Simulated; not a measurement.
# C2H4SSi: molecular dynamics, part 2 of 2

Purpose: to follow the molecule's vibrations and see whether its bonds hold. The start is relaxed first. Runs: 250 steps of 0.5 fs under a Nosé-Hoover thermostat at 400 K; 250 steps of 0.5 fs at constant energy, with velocities drawn for 300 K. SMILES of the start: C[SiH]=C=S.

RKS PBE-D4/6-31G. The steps go on from the part before.

## (9) The log goes on: dynamics from the last frame of an earlier run

The log, continued, shortened:

```text
md step    72: t =    36.00 fs  T =   388.3 K  F+E_penalty+E_count = -20835.75581350 eV  E_kin = 0.301120 eV  conserved = -20835.45469396 eV  (29 SCF iters, 3 dispersion substeps)
[...]
md step    94: t =    47.00 fs  T =   452.9 K  F+E_penalty+E_count = -20835.80623719 eV  E_kin = 0.351257 eV  conserved = -20835.45498033 eV  (30 SCF iters, 3 dispersion substeps)
[...]
md step   116: t =    58.00 fs  T =   361.0 K  F+E_penalty+E_count = -20835.73469204 eV  E_kin = 0.279958 eV  conserved = -20835.45473440 eV  (28 SCF iters, 3 dispersion substeps)
[...]
md step   138: t =    69.00 fs  T =   437.2 K  F+E_penalty+E_count = -20835.79360372 eV  E_kin = 0.339058 eV  conserved = -20835.45454617 eV  (29 SCF iters, 3 dispersion substeps)
[...]
md step   160: t =    80.00 fs  T =   395.8 K  F+E_penalty+E_count = -20835.76163950 eV  E_kin = 0.306933 eV  conserved = -20835.45470635 eV  (29 SCF iters, 3 dispersion substeps)
md step   161: t =    80.50 fs  T =   417.8 K  F+E_penalty+E_count = -20835.77892728 eV  E_kin = 0.324030 eV  conserved = -20835.45489705 eV  (29 SCF iters, 3 dispersion substeps)
md step   162: t =    81.00 fs  T =   438.0 K  F+E_penalty+E_count = -20835.79485520 eV  E_kin = 0.339730 eV  conserved = -20835.45512540 eV  (29 SCF iters, 3 dispersion substeps)
```

## (10) The log goes on: dynamics from the last frame of an earlier run

The log, continued, shortened:

```text
md step   163: t =    81.50 fs  T =   452.1 K  F+E_penalty+E_count = -20835.80598434 eV  E_kin = 0.350640 eV  conserved = -20835.45534389 eV  (29 SCF iters, 3 dispersion substeps)
[...]
md step   181: t =    90.50 fs  T =   299.2 K  F+E_penalty+E_count = -20835.68634572 eV  E_kin = 0.232079 eV  conserved = -20835.45426711 eV  (38 SCF iters, 3 dispersion substeps)
[...]
md step   199: t =    99.50 fs  T =   410.4 K  F+E_penalty+E_count = -20835.77318140 eV  E_kin = 0.318302 eV  conserved = -20835.45487968 eV  (28 SCF iters, 3 dispersion substeps)
[...]
md step   217: t =   108.50 fs  T =   331.6 K  F+E_penalty+E_count = -20835.71253629 eV  E_kin = 0.257137 eV  conserved = -20835.45539932 eV  (29 SCF iters, 3 dispersion substeps)
[...]
Total energy: -20835.79056686 eV, -765.7011803261 hartree
Atom 0 at    -0.934845     1.121462     0.001516 Å, force    -0.213480     0.258564    -0.214783 eV/Å
Atom 1 at    -0.345574    -0.814600     0.084312 Å, force    -0.291571     0.795512     1.123869 eV/Å
Atom 2 at     1.392123    -1.168717    -0.311477 Å, force    -0.006059     0.030942    -0.011159 eV/Å
Atom 3 at     2.674032    -2.016701    -0.799883 Å, force     0.134691     0.055111    -0.096364 eV/Å
Atom 4 at    -1.996187     1.084311    -0.372310 Å, force     0.445365     0.006730     0.675994 eV/Å
Atom 5 at    -0.841496     1.743680     0.965259 Å, force    -0.098711    -1.084521    -1.132666 eV/Å
Atom 6 at    -0.414372     1.648776    -0.831823 Å, force     0.218140    -0.209828     0.403849 eV/Å
Atom 7 at    -0.193055    -1.207533     1.627469 Å, force    -0.188375     0.147491    -0.748740 eV/Å
Dipole moment:    -0.092046     0.217330    -0.047287 e Å
```

Run time: 14 min. Hardware: 1 thread of an Arm CPU, shared host; peak memory 0.1 GiB.

## (11) Frames and traces

One step in 13; energies are changes from step 0:

```
time (fs)  T (K)  potential energy change (meV/atom)  total energy change (meV/atom)
      0.0    300                                 0.0                            0.00
      6.5    505                               -20.0                           -0.09
     13.0    296                                 0.4                            0.04
     19.5    386                                -8.3                            0.03
     26.0    297                                 0.3                            0.04
     32.5    457                               -15.3                           -0.06
     39.0    448                               -14.3                           -0.03
     45.5    483                               -17.7                            0.03
     52.0    199                                 9.9                            0.12
     58.5    378                                -7.5                            0.02
     65.0    519                               -21.3                           -0.07
     71.5    465                               -16.0                           -0.09
     78.0    351                                -4.9                            0.07
     84.5    391                                -8.8                            0.10
     91.0    301                                 0.0                            0.08
     97.5    472                               -16.8                           -0.09
    104.0    369                                -6.8                           -0.09
    110.5    365                                -6.3                            0.00
    117.0    386                                -8.2                            0.12
    123.5    446                               -14.1                            0.05
    125.0    432                               -12.9                           -0.02
```

time (fs), T (K) and a bar:
```
      0.0        300 
      5.5        450 ###################
     11.0        353 #######
     16.5        323 ###
     21.5        407 ##############
     27.0        298 
     32.5        457 ####################
     38.0        437 ##################
     43.5        532 ##############################
     49.0        377 ##########
     54.5        320 ###
     60.0        429 #################
     65.0        519 ############################
     70.5        479 #######################
     76.0        388 ###########
     81.5        452 ####################
     87.0        447 ###################
     92.5        347 ######
     98.0        473 ######################
    103.5        377 ##########
    108.5        332 ####
    114.0        441 ##################
    119.5        506 ###########################
    125.0        432 #################
```

Maxima of the velocity power spectrum (cm⁻¹, relative height; resolution about 530 cm⁻¹): 670 (77), 1330 (54), 2070 (13), 3070 (48).

## (12) Snapshots as a file

Positions (Å) and forces (eV/Å):

```xyz
8
time_fs=15.5 T=294 dE=0.0050
C    -0.476    0.999   -0.230   -2.655   -1.527   -0.859
Si   -0.436   -0.928    0.232   -0.714    0.505    0.417
C     1.235   -1.269   -0.242   -0.163   -0.182    0.600
S     2.594   -1.813   -0.840    1.226   -0.441   -0.670
H    -1.337    1.015   -0.968    0.377    0.525    0.817
H    -0.621    1.688    0.596    0.281    0.234    0.158
H     0.372    1.070   -0.851    1.674    0.957   -0.566
H    -0.385   -1.173    1.733   -0.026   -0.071    0.104
8
time_fs=31.0 T=422 dE=-0.0952
C    -0.584    1.049   -0.274    2.275    0.006    1.972
Si   -0.424   -0.905    0.247   -0.404    0.591   -0.581
C     1.233   -1.328   -0.226    0.504   -0.081   -0.150
S     2.628   -1.838   -0.850    0.095   -0.096   -0.086
H    -1.384    1.290   -0.918   -1.337   -0.015   -0.922
H    -0.666    1.627    0.684   -0.195   -0.260   -0.442
H     0.388    1.412   -0.726   -0.717   -0.606    0.193
H    -0.392   -1.445    1.681   -0.222    0.460    0.015
8
time_fs=47.0 T=453 dE=-0.1186
C    -0.659    1.028   -0.194   -1.578    0.547   -0.640
Si   -0.439   -0.840    0.220    0.561   -0.443    0.219
C     1.275   -1.385   -0.197    0.041    0.473    0.263
S     2.680   -1.877   -0.873   -0.843    0.039    0.244
H    -1.592    1.081   -0.890    1.532    0.262    0.891
H    -0.846    1.661    0.703   -0.191   -0.527   -0.061
H     0.225    1.477   -0.643    0.202   -0.031   -0.636
H    -0.730   -0.985    1.727    0.277   -0.319   -0.279
8
time_fs=62.5 T=433 dE=-0.1028
C    -0.756    1.058   -0.166    1.727   -0.853    1.021
Si   -0.408   -0.815    0.184    0.375   -0.989    0.576
C     1.325   -1.359   -0.139   -0.127    0.535   -0.288
S     2.677   -1.911   -0.878   -0.659    0.068    0.407
H    -1.588    1.135   -0.783   -1.985    0.166   -1.450
H    -0.995    1.481    0.819    0.472    0.514   -0.143
H     0.120    1.421   -0.719    0.042    0.629    0.416
H    -0.663   -1.085    1.700    0.156   -0.071   -0.540
8
time_fs=78.0 T=351 dE=-0.0390
C    -0.807    1.082   -0.152   -1.040    0.724   -0.797
Si   -0.344   -0.844    0.156   -0.642    0.558    0.221
C     1.367   -1.244   -0.136    0.145   -0.019   -0.510
S     2.630   -1.941   -0.856    0.427   -0.054    0.063
H    -1.780    1.235   -0.788    1.416   -0.709    1.050
H    -0.969    1.603    0.804   -0.181   -0.194    0.289
H    -0.051    1.730   -0.668    0.059   -0.913    0.088
H    -0.506   -1.512    1.565   -0.183    0.607   -0.405
8
time_fs=94.0 T=353 dE=-0.0414
C    -0.852    1.038   -0.079    1.882   -0.313    1.147
Si   -0.319   -0.824    0.118   -0.980    0.274    1.124
C     1.406   -1.120   -0.209   -0.088   -0.449    0.259
S     2.614   -1.978   -0.831    0.735   -0.050   -0.239
H    -1.749    0.913   -0.615   -1.536    0.671   -0.981
H    -0.948    1.625    0.863   -0.163   -0.519   -0.324
H    -0.020    1.466   -0.649   -0.291    0.401   -0.456
H    -0.732   -1.301    1.554    0.441   -0.014   -0.531
8
time_fs=109.5 T=365 dE=-0.0510
C    -0.875    0.989   -0.066   -1.324    1.295   -0.736
Si   -0.349   -0.780    0.109    0.576   -1.762    0.150
C     1.422   -1.086   -0.255   -0.302   -0.665   -0.074
S     2.646   -2.013   -0.819   -0.151    0.511    0.161
H    -1.935    1.196   -0.406    0.818   -0.651   -0.001
H    -0.874    1.312    0.961    0.316    0.997    0.773
H    -0.210    1.582   -0.722   -0.024   -0.097    0.369
H    -0.501   -1.319    1.587    0.090    0.372   -0.643
8
time_fs=125.0 T=432 dE=-0.1029
C    -0.935    1.121    0.002   -0.213    0.259   -0.215
Si   -0.346   -0.815    0.084   -0.292    0.795    1.124
C     1.392   -1.169   -0.311   -0.006    0.031   -0.011
S     2.674   -2.017   -0.800    0.135    0.055   -0.096
H    -1.996    1.084   -0.372    0.445    0.007    0.676
H    -0.842    1.744    0.965   -0.099   -1.085   -1.133
H    -0.414    1.649   -0.832    0.218   -0.210    0.404
H    -0.193   -1.208    1.627   -0.188    0.147   -0.749
```

On run 2: The temperature starts at 300 K and averages 403 K in the second half, where it ranges from 232 to 525 K; the start was no minimum (force components up to 3.0 eV/Å), and the potential energy that it sheds (10 meV/atom) turns into motion, which in so few atoms is no thermal temperature. The total energy strays from its start by at most 0.14 meV/atom, 0.4 % of the mean kinetic energy, which is good for a step of 0.5 fs. The bonds all hold.

## (13) Outcome

This closing draws on all 2 parts.

| quantity | value |
| --- | --- |
| relaxation of the start | 7 moves, 0.322 eV lower |
| run 1: length | 250 steps of 0.5 fs |
| run 1: temperature, first and last step | 400 and 275 K |
| run 1: temperature, second half | mean 281 K, from 177 to 406 K |
| run 1: potential energy, second half | +38 meV/atom from this run's first step |
| run 1: largest change of the conserved energy | 0.25 meV/atom |
| run 1: bonds formed or broken | 0 |
| run 2: length | 250 steps of 0.5 fs |
| run 2: temperature, first and last step | 300 and 432 K |
| run 2: temperature, second half | mean 403 K, from 232 to 525 K |
| run 2: potential energy, second half | -10 meV/atom from this run's first step |
| run 2: largest change of the total energy | 0.14 meV/atom |
| run 2: bonds formed or broken | 0 |

What this shows: Mean temperatures of the second halves: 281 K, 403 K. No bond formed or broke in any run. Averages from a run of 125 fs with 8 atoms are rough. The nuclei move classically, without zero-point motion, which matters most for hydrogen. In so small a basis the energies are only a sketch.
